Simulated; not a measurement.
# Ta2O5: further runs on a relaxed guess

This session takes a relaxed cell of Ta2O5 and sets out to compute bands, density of states and charges, tighten the relaxation, test it by its phonons and get its elastic tensor.

Method: DFT PBE, scalar-relativistic, plane waves, PAW.

## 1. The system as given

Symmetry: P6/mmm, No. 191, hexagonal system. Conventional cell: a = 6.620 Å, b = 6.620 Å, c = 3.901 Å, α = 90.00°, β = 90.00°, γ = 120.00°. Ta (site symmetry -6m2) has 5 O at 1.91 to 1.95 Å as nearest neighbours. O (site symmetry -6m2) has 2 Ta at 1.95 Å as nearest neighbours. O (site symmetry mmm) is surrounded by 2 Ta at 1.91 Å.

Structure file:

```cif
data_structure
_symmetry_space_group_name_H-M 'P 1'
_symmetry_Int_Tables_number 1
_cell_length_a 6.6196
_cell_length_b 6.6196
_cell_length_c 3.9010
_cell_angle_alpha 90.000
_cell_angle_beta 90.000
_cell_angle_gamma 120.000
_cell_volume 148.04
loop_
_atom_site_label
_atom_site_type_symbol
_atom_site_fract_x
_atom_site_fract_y
_atom_site_fract_z
_atom_site_occupancy
Ta1 Ta 0.33333 0.66667 0.50000 1
Ta2 Ta 0.66667 0.33333 0.50000 1
O1 O 0.33333 0.66667 0.00000 1
O2 O 0.00000 0.50000 0.50000 1
O3 O 0.50000 0.50000 0.50000 1
O4 O 0.50000 0.00000 0.50000 1
O5 O 0.66667 0.33333 0.00000 1
```

The cell was relaxed beforehand at this level, from a generated guess; it is a trial structure. At a tolerance of 0.02 Å it has space group P6/mmm (No. 191); it has 21.15 Å³/atom, an uncorrected energy of -2.77 eV/atom over the elements.

## 2. Bands, states and charges

The input, input.yaml:

```yaml
crystal:
  lattice:
    - [6.6196406815, 0.0, 0.0]
    - [-3.3098203408, 5.732776994, 0.0]
    - [0.0, 0.0, 3.9010472295]
  atoms:
    - { symbol: Ta, position: [0.3333333333, 0.6666666667, 0.5] }
    - { symbol: Ta, position: [0.6666666667, 0.3333333333, 0.5] }
    - { symbol: O, position: [0.3333333333, 0.6666666667, 0.0] }
    - { symbol: O, position: [0.0, 0.5, 0.5] }
    - { symbol: O, position: [0.5, 0.5, 0.5] }
    - { symbol: O, position: [0.5, 0.0, 0.5] }
    - { symbol: O, position: [0.6666666667, 0.3333333333, 0.0] }
basis:
  ecutwfc: 420
kpoints:
  mp_grid: { grid: [6, 6, 8] }
  band_path:
    path:
      - [[0.0, 0.0, 0.0], [0.5, 0.0, 0.0], [0.33333333, 0.33333333, 0.0], [0.0, 0.0, 0.0], [0.0, 0.0, 0.5], [0.5, 0.0, 0.5], [0.33333333, 0.33333333, 0.5], [0.0, 0.0, 0.5]]
      - [[0.5, 0.0, 0.5], [0.5, 0.0, 0.0]]
      - [[0.33333333, 0.33333333, 0.5], [0.33333333, 0.33333333, 0.0]]
    npoints: 14
hamiltonian:
  xc: pbe
scf:
  occupations: { method: gaussian, width: 0.02 }
  n_extra_bands: 17
output:
  forces: true
  stress: true
  eigenvalues: true
  populations: true
  dos: { projected: true, de: 0.02, nscf_kmesh: { grid: [9, 9, 12] } }
  bader: true
  write_density: true
  write_potential: true
  elf: true
  volumetric_format: npy
```

On the command line:

```
$ dft run input.yaml --threads 1 --pin off --max-ram 2560MiB --backend cpu --events-out ev --progress --plain --runs-dir out
```

The program printed:

```text
Warning: RAYON_NUM_THREADS=1 ignored (pool sized by the plan → 1); use --threads N
scf.n_extra_bands = 17 over 28 filled bands (N_el = 56.0): the run solves 45 bands
Engine: dft, aarch64-unknown-linux-gnu
Pseudopotentials: kind: paw
Pseudopotential: Ta, paw, valence charge 13, recommended cutoff 420 eV (normal), Ta.paw
Pseudopotential: O, paw, valence charge 6, recommended cutoff 420 eV (normal), O.paw
Functional definition: PBE
  parameter kappa = 0.804
  parameter beta = 0.06672455060314922
  exchange = pbe_x(kappa = kappa, mu = beta*pi^2/3)
  correlation = pbe_c(beta = beta)
Crystal: 7 atoms, lattice volume = 148.041 Å³
Basis set: ecut = 420 eV, 2881 PW (Γ), exchange–correlation on 90×90×54 points (8 copies of the dense FFT grid, shifted against one another)
Bands: 45, of which v1, the nominal top of the filled ones, is band 28 counted from 1 (27 counted from 0)
Symmetry: 24 space group operations
Space group: P6/mmm (ITA 191), of the structure as read, at distance tolerance 5.3e-5 Å
k-points: 35 of 288
Non-local potential: Ta, projectors of the file, l = 0: 3, l = 1: 2, l = 2: 2, l = 3: 1
Non-local potential: O, projectors of the file, l = 0: 2, l = 1: 2, l = 2: 1
PAW form: soft (Blöchl's): semilocal exchange-correlation on the pseudo side does not see the compensation charge
PAW one-centre angular grid: Ta, 590 points (default); XC on 64 Gauss nodes
PAW one-centre angular grid: O, 110 points (default); XC on 64 Gauss nodes
Initial density: superposition of atomic densities (neutral atoms: chi_scale 0, normalization atom), corrected by the library's trained network
Initial wavefunctions: pseudopotential atomic-orbital guess
Functional: x = pbe(κ = 0.804, μ = 0.2195149727645171), c = pbe(β = 0.06672455060314922)
SCF iter   1: F=—  HF=-22708.731762 eV  |F-HF|=—  |Δ(HF+E_count)|=         —  Δρ=3.42e-3  dr2=1.21e-2  ethr=1.77e-3  ⟨swp⟩=6.0  Hψ=6459  notcnv=0  defer=156
preconditioner: auto → Resta (q_TF=auto, 2.320 Å⁻¹)  ε∞=2.9  [insulator: Δε(μ)=2.476 eV  Ē_g=14.014 eV  σ=0.020 eV  W_gap=1.00  n_scr=32 (ndim 8)  ℏωp=19.3 eV  f_vac=0.364  D(μ)=0.00/eV (n_scr^D=0)  ε∞_Penn≈2.9  vacuum switching on, ρ_ref=1.4e-2 e/Å³]
SCF iter   2: F=—  HF=-22708.732167 eV  |F-HF|=—  |Δ(HF+E_count)|=   4.05e-4  Δρ=1.85e-3  dr2=2.64e-3  ethr=2.16e-5  ⟨swp⟩=2.1  Hψ=2617  notcnv=0  defer=328
SCF iter   3: F=—  HF=-22708.732447 eV  |F-HF|=—  |Δ(HF+E_count)|=   2.80e-4  Δρ=8.31e-4  dr2=4.92e-4  ethr=4.72e-6  ⟨swp⟩=2.0  Hψ=2085  notcnv=0  defer=328
SCF iter   4: F=—  HF=-22708.733113 eV  |F-HF|=—  |Δ(HF+E_count)|=   6.66e-4  Δρ=2.44e-4  dr2=4.92e-5  ethr=8.78e-7  ⟨swp⟩=2.3  Hψ=1868  notcnv=0  defer=328
SCF iter   5: F=—  HF=-22708.733848 eV  |F-HF|=—  |Δ(HF+E_count)|=   7.34e-4  Δρ=6.51e-5  dr2=5.12e-6  ethr=8.79e-8  ⟨swp⟩=2.3  Hψ=2155  notcnv=0  defer=328
SCF iter   6: F=—  HF=-22708.733851 eV  |F-HF|=—  |Δ(HF+E_count)|=   3.40e-6  Δρ=1.35e-5  dr2=1.69e-7  ethr=9.13e-9  ⟨swp⟩=2.0  Hψ=1745  notcnv=0  defer=328
SCF iter   7: F=-22708.733851 eV  HF=-22708.733851 eV  |F-HF|=3.97e-9  |Δ(HF+E_count)|=   2.47e-7  Δρ=2.06e-6  dr2=4.07e-9  ethr=1.79e-10  ⟨swp⟩=15.5  Hψ=10755  notcnv=0
SCF 1 converged in 7 iterations: F = -22708.733851 eV  dr2 = 4.07e-9
NSCF: frozen V_eff on 129 k-points
NSCF: frozen V_eff on 84 k-points
WARN: The output density's exchange-correlation potential varies sharply where the density is thin. Do not read a vacuum level from v_tot or v_xc, or from such a field of the output density. On a cell that repeats whose density bears no net charge and no dipole along the vacuum's axis use v_es (v_loc + v_h of the components); under efield.dipole_correction with no amplitude use v_es + v_field, which holds any external_charges[].barrier, or the levels of the report's work_function block, which leave it out; under a non-zero efield.amplitude the vacuum is tilted and has no level; on a cell that repeats and bears such a dipole with no correction it is tilted too, and efield.dipole_correction with no amplitude gives each side of its ramp a level where efield: is served; in a cell that repeats whose density bears a net charge (total_charge, or a fill off its count) it is curved and has none; of a slab under crystal.periodic whose density bears no net charge use v_es, which has a level on each side, short of where the two are joined; of another it falls or rises all the way out and has none; of a slab beside external_charges read slab_vacuum_level instead, which it has where they leave it neutral. The grid or the basis barely resolves most such structure, and the values can differ between equally converged runs; as a rule a tighter scf.convergence.dr2_threshold does not remove it. Where the density itself ripples (under the LDA too) a higher basis.ecutwfc lessens it. The files hold the spikes' plane waves up to the density's cutoff. Files: v_tot_of_output_density and the like, and their columns of v_z.tsv (output.write_potential); v_xc_of_output_density and the like, and their columns of v_comp_z.tsv (output.write_potential_components). Measured: with its Gaussian average of σ = 0.25 Å subtracted twice, the exchange-correlation potential is over 0.1 eV at 819 of the grid points where the equally averaged density (valence and model cores) is under 1e-3 e/Å³, and 2.38 eV at the most among them, at an averaged density of 1.4e-4 e/Å³. The input density's (outcome.potential() and, of a run that writes arrays, v_tot and v_xc) is over 0.1 eV, so measured, at 795 points of its own thin density, 2.37 eV at the most. See output.write_potential in the manual, Limitations
SCF converged after 7 iterations
Free energy (F): -22708.733851 eV
Harris-Foulkes:  -22708.733851 eV  (|F-HF|=3.97e-9)
Internal energy: -22708.733851 eV  (E = F + TS)
E sigma→0 (E₀):  -22708.733851 eV
Fermi energy:    3.765632 eV
--- Per-component energies (eV) ---
  E_band       = -792.592078
  E_kinetic    = 1596.613985
  E_local      = -6633.734987  (includes V_loc(G=0)·N_el)
  E_nonlocal   = 269.835433
  E_hartree    = 2626.106550
  E_xc         = -800.661374
  E_vxc        = -871.463675  (∫ρ·V_xc dr)
  E_paw        = -17584.962840  (= ΣΔE_a)
  E_vpaw       = -406.069583  (= ΣTr[D̂ρ^β])
  E_aug_tail   = 0.012435  (compensation charges beyond the density's cutoff)
  E_ewald      = -2181.943052
  E_smearing   = -0.000000  (= −TS)
  E_closure    = -0.000000  (closes the sum)
  Σ components = -22708.733851   (vs F -22708.733851, Δ=0.00e0)
--- Forces (eV/Å), atoms counted from 1 ---
  atom   1  Ta     0.00000000     0.00000000     0.00000000
  atom   2  Ta    -0.00000000    -0.00000000     0.00000000
  atom   3  O      0.00000000    -0.00000000     0.00000000
  atom   4  O     -0.00000000     0.00000000     0.00000000
  atom   5  O     -0.00000000    -0.00000000     0.00000000
  atom   6  O     -0.00000000     0.00000000     0.00000000
  atom   7  O     -0.00000000     0.00000000     0.00000000
  max |Σ_I F_I| component: 1.33e-17 eV/Å
--- Stress (GPa, compression-positive) ---
       -0.014923       0.000000       0.000000
        0.000000      -0.014923       0.000000
        0.000000       0.000000      -0.007271
  P = ⅓ Tr σ = -0.0124 GPa (-0.124 kbar)
--- Band table (eV; the first three rows and the last of 35) ---
  k-point 0: bands = ["-65.1039", "-65.1028", "-31.8629", "-31.8629", "-31.7528", "-31.7528", "-31.5157", "-31.5061", "-15.2158", "-14.3018", "-14.2603", "-14.2603", "-14.2375", "-3.0486", "-2.4130", "-2.4130", "-0.2942", "-0.2942", "0.0181", "0.0181", "0.2685", "0.7517", "1.2531", "1.2531", "1.3708", "1.8747", "1.8747", "2.0298", "5.0117", "5.0117", "6.0905", "6.0905", "6.7499", "7.4998", "7.4998", "9.7971", "10.1158", "10.1158", "11.1282", "12.7379", "12.8122", "12.8122", "13.5490", "13.5755", "13.5755"]
  k-point 1: bands = ["-65.1039", "-65.1028", "-31.8622", "-31.8622", "-31.7521", "-31.7521", "-31.5318", "-31.5221", "-15.1876", "-14.2570", "-14.2570", "-14.1244", "-14.0871", "-3.0461", "-2.4084", "-2.4084", "-0.6710", "-0.6710", "-0.0307", "0.0251", "0.0251", "0.6265", "0.7562", "1.4897", "1.5307", "1.5307", "1.6072", "1.6072", "5.5386", "5.5386", "6.0755", "6.0755", "6.9096", "7.7046", "7.7046", "10.1523", "10.1523", "10.3824", "11.9225", "12.8008", "12.8008", "12.9705", "13.6583", "13.7129", "13.7129"]
  k-point 2: bands = ["-65.1037", "-65.1026", "-31.8605", "-31.8605", "-31.7506", "-31.7506", "-31.5704", "-31.5604", "-15.1389", "-14.2489", "-14.2489", "-13.6707", "-13.6615", "-3.0418", "-2.3971", "-2.3971", "-1.2629", "-1.2629", "-1.1276", "-0.9142", "0.0425", "0.0425", "0.7671", "0.8706", "0.9347", "0.9347", "2.1167", "2.1167", "6.0571", "6.0571", "6.6149", "6.6149", "7.3559", "8.2601", "8.2601", "10.2509", "10.2509", "11.0820", "12.7482", "12.7482", "12.8831", "13.2333", "14.0998", "14.0998", "14.1863"]
  k-point 34: bands = ["-65.1029", "-65.1029", "-31.8627", "-31.8037", "-31.8037", "-31.7437", "-31.6189", "-31.6189", "-14.6853", "-14.6853", "-14.2426", "-12.9167", "-12.9167", "-2.9094", "-2.9094", "-2.4766", "-2.4766", "-1.8754", "-1.8051", "-1.2471", "-1.2471", "-0.7034", "0.1476", "0.1954", "0.1954", "1.9290", "1.9290", "2.4751", "8.0826", "8.1018", "8.1018", "8.1065", "8.5020", "8.5020", "8.6813", "9.0498", "10.6982", "10.7051", "10.7051", "11.0710", "12.1804", "12.1804", "14.9350", "14.9350", "15.3735"]
--- Löwdin populations: 7 sites ---
  site symbol       q [e]
     0     Ta     11.1986
     1     Ta     11.1986
     2      O      6.6905
     3      O      6.6483
     4      O      6.6483
     5      O      6.6483
     6      O      6.6905
  spilling = 0.004949 (of n_electrons = 56.000000)
--- Bader charges: 7 sites ---
  site symbol  charge [e]  shift [e]
     0     Ta      2.9215     0.0082
     1     Ta      2.9215     0.0082
     2      O     -1.1745     0.0027
     3      O     -1.1647     0.0037
     4      O     -1.1647     0.0036
     5      O     -1.1647     0.0037
     6      O     -1.1745     0.0027
  estimated error of the sums over rays = 4.0e-4 e
```

Wall time 2.1 min (1 thread of Arm Neoverse V1, shared host); peak memory 0.67 GiB.

Site by site:

```
atom  Löwdin electrons  Bader charge (e)  Bader volume (Å³)
 Ta1             11.20             +2.92               11.3
 Ta2             11.20             +2.92               11.3
  O3              6.69             -1.17               17.5
  O4              6.65             -1.16               18.2
  O5              6.65             -1.16               18.2
  O6              6.65             -1.16               18.2
  O7              6.69             -1.17               17.5
```

The Löwdin counts miss 0.28 of the 56 electrons, which the atomic orbitals do not span, so they are no charges.

From bands.tsv, the levels nearest the gap at the path's corners, in eV from the valence-band top:

| point | band 25 | band 26 | band 27 | band 28 | band 29 | band 30 | band 31 | band 32 |
| --- | --- | --- | --- | --- | --- | --- | --- | --- |
| Γ | -1.15 | -0.65 | -0.65 | -0.49 | 2.49 | 2.49 | 3.57 | 3.57 |
| M | -1.03 | -0.98 | -0.84 | -0.77 | 2.55 | 3.45 | 4.13 | 4.63 |
| K | -0.95 | -0.94 | -0.94 | -0.93 | 2.58 | 3.80 | 3.80 | 4.87 |
| Γ | -1.15 | -0.65 | -0.65 | -0.49 | 2.49 | 2.49 | 3.57 | 3.57 |
| A | -1.98 | -1.74 | 0.00 | 0.00 | 3.54 | 3.54 | 5.51 | 5.51 |
| L | -1.92 | -0.85 | -0.39 | -0.03 | 4.64 | 5.39 | 5.55 | 5.84 |
| H | -2.32 | -0.59 | -0.59 | -0.04 | 5.56 | 5.58 | 5.58 | 5.59 |
| A | -1.98 | -1.74 | 0.00 | 0.00 | 3.54 | 3.54 | 5.51 | 5.51 |
| L | -1.92 | -0.85 | -0.39 | -0.03 | 4.64 | 5.39 | 5.55 | 5.84 |
| M | -1.03 | -0.98 | -0.84 | -0.77 | 2.55 | 3.45 | 4.13 | 4.63 |
| H | -2.32 | -0.59 | -0.59 | -0.04 | 5.56 | 5.58 | 5.58 | 5.59 |
| K | -0.95 | -0.94 | -0.94 | -0.93 | 2.58 | 3.80 | 3.80 | 4.87 |

Highest filled and lowest empty level along the path:

```
distance (1/Å)  highest filled (eV)  lowest empty (eV)
          0.00                -0.49               2.49
          0.16                -0.55               2.50
          0.31                -0.69               2.53
          0.47                -0.76               2.55
          0.59                -0.77               2.55
          0.68                -0.81               2.56
          0.77                -0.87               2.57
          0.86                -0.93               2.58
          1.05                -0.82               2.56
          1.23                -0.65               2.52
          1.41                -0.51               2.50
          1.61                -0.70               2.68
          1.84                -0.53               3.54
          2.07                -0.12               3.54
          2.30                 0.00               3.54
          2.46                 0.00               3.71
          2.62                -0.02               4.14
          2.77                -0.03               4.57
          2.90                -0.03               4.67
          2.99                -0.03               4.84
          3.08                -0.04               5.16
          3.17                -0.04               5.56
          3.35                -0.03               4.78
          3.53                -0.01               4.05
          3.71                 0.00               3.60
          3.86                -0.03               4.64
          4.09                -0.20               4.53
          4.32                -0.61               3.47
          4.55                -0.80               2.59
          4.72                -0.07               5.32
          4.95                -0.28               4.37
          5.18                -0.71               3.18
          5.41                -0.93               2.58
```

Counts of states by energy window (eV from the valence-band top), total and by projection:

| from | to | total | Ta 5d | O 2p |
| --- | --- | --- | --- | --- |
| -5 | -4 | 5.91 | 1.66 | 3.99 |
| -4 | -3 | 4.21 | 0.99 | 3.11 |
| -3 | -2 | 7.46 | 1.03 | 6.22 |
| -2 | -1 | 3.96 | 0.29 | 3.57 |
| -1 | 0 | 5.53 | 0.10 | 5.36 |
| 0 | 1 | 0.01 | 0.00 | 0.01 |
| 1 | 2 | 0.00 | 0.00 | 0.00 |
| 2 | 3 | 0.55 | 0.52 | 0.02 |
| 3 | 4 | 1.87 | 1.48 | 0.21 |
| 4 | 5 | 4.51 | 3.01 | 0.77 |
| 5 | 6 | 5.15 | 2.85 | 1.17 |
| 6 | 7 | 4.68 | 2.38 | 1.07 |
| 7 | 8 | 2.63 | 0.95 | 0.44 |

Below -5 eV lie 29 or so more states.

Density in a lattice plane of the grid's cell (edges 6.62 and 6.62 Å, at 0.500 of the third edge), which holds Ta and O.

Ten even steps from ' ' (0.00 e/Å³) to '@' (7.70 e/Å³):
```
                  ..==##**--..                  
                  ..::--::..                    
                  ......                        
                ..::::..                        
            ..::==++==::                        
            --++++++++::                        
          ::++++==++==..                        
..::::....::++++++--....::::::..                
****==....::----::....--****==..            ..--
@@##--..          ..--##@@##--..          ..--##
**--..            ..==****--....::----::....==**
..                ..::::::....--++++++::....::::
                          ..==++==++++::        
                          ::++++++++--          
                          ::==++==::..          
                          ..::::..              
                          ......                
                      ..::--::..                
                    ..--**##==..                
                    --##@@##--                  
```
Columns run along the first of these edges and rows up along the second, over one cell in 24 and 20 even steps from the bottom left corner. Atoms in the plane (fractional): Ta at (0.33, 0.67), Ta at (0.67, 0.33), O at (1.00, 0.50), O at (0.50, 0.50), O at (0.50, 0.00).

ELF in the same plane.

Ten even steps from '0' (0.00) to '9' (0.81):
```
000000258997799752000000
000000257999986420000000
000000123444321000000000
000000024554200000000000
223201488788411222200001
566413872388225664200013
899626720584379876200146
999736877745999985100379
779735996369779962001599
269722432796269723422796
799510026997796369953797
997300158999954777863799
864100267897348502762699
531000246652288327831466
210000222211488788410232
000000000000245542000000
000000000012344432100000
000000002468999975200000
000000025799779985200000
000000247996269974200000
```
Columns run along the first of these edges and rows up along the second, over one cell in 24 and 20 even steps from the bottom left corner. Atoms in the plane (fractional): Ta at (0.33, 0.67), Ta at (0.67, 0.33), O at (1.00, 0.50), O at (0.50, 0.50), O at (0.50, 0.00).

Both are smooth fields of the valence electrons: close to the nuclei they are not physical.

The highest ELF values outside the cores: 0.84 in the shell around O, 0.6 Å from O; 0.83 beside O, off the lines to its neighbours, 0.7 Å from O.

## 3. Changing settings: xc_grid 2, ecutrho_ratio 8

The input, input.yaml:

```yaml
crystal:
  lattice:
    - [6.6196406815, 0.0, 0.0]
    - [-3.3098203408, 5.732776994, 0.0]
    - [0.0, 0.0, 3.9010472295]
  atoms:
    - { symbol: Ta, position: [0.3333333333, 0.6666666667, 0.5] }
    - { symbol: Ta, position: [0.6666666667, 0.3333333333, 0.5] }
    - { symbol: O, position: [0.3333333333, 0.6666666667, 0.0] }
    - { symbol: O, position: [0.0, 0.5, 0.5] }
    - { symbol: O, position: [0.5, 0.5, 0.5] }
    - { symbol: O, position: [0.5, 0.0, 0.5] }
    - { symbol: O, position: [0.6666666667, 0.3333333333, 0.0] }
basis:
  ecutwfc: 420
  xc_grid: 2
  ecutrho_ratio: 8
kpoints:
  mp_grid: { grid: [6, 6, 8] }
hamiltonian:
  xc: pbe
scf:
  occupations: { method: gaussian, width: 0.02 }
output:
  forces: true
  eigenvalues: true
  stress: true
```

On the command line:

```
$ dft run input.yaml --threads 1 --pin off --max-ram 2560MiB --backend cpu --events-out ev --progress --plain --runs-dir out
```

The program printed, cut to the lines that bear on the results:

```text
Warning: RAYON_NUM_THREADS=1 ignored (pool sized by the plan → 1); use --threads N
[...]
[... 4 set-up lines as earlier in the session ...]
[...]
Crystal: 7 atoms, lattice volume = 148.041 Å³
[...]
  atom   4  O      0.00000000     0.00000000     0.00000000
  atom   5  O      0.00000000     0.00000000     0.00000000
  atom   6  O     -0.00000000    -0.00000000     0.00000000
  atom   7  O     -0.00000000     0.00000000     0.00000000
[...]
--- Stress (GPa, compression-positive) ---
       -0.014904       0.000000       0.000000
        0.000000      -0.014904       0.000000
        0.000000       0.000000      -0.007286
  P = ⅓ Tr σ = -0.0124 GPa (-0.124 kbar)
--- Band table (eV; the first three rows and the last of 35) ---
[...]
```

It took 11 s on 1 thread of Arm Neoverse V1, shared host; peak memory 0.52 GiB.

```
    run     ending  energy change  pressure (GPa)  gap (eV)  force (eV/Å)  cycles     time
 step 2  converged              0             0.0      2.49          0.00       7  2.1 min
variant  converged   0.0 meV/atom             0.0      2.49          0.00       7     11 s
```

Changing the numerical grids hardly moves the energy: 0.0 meV/atom.

(Continued in part 2 of 3.)
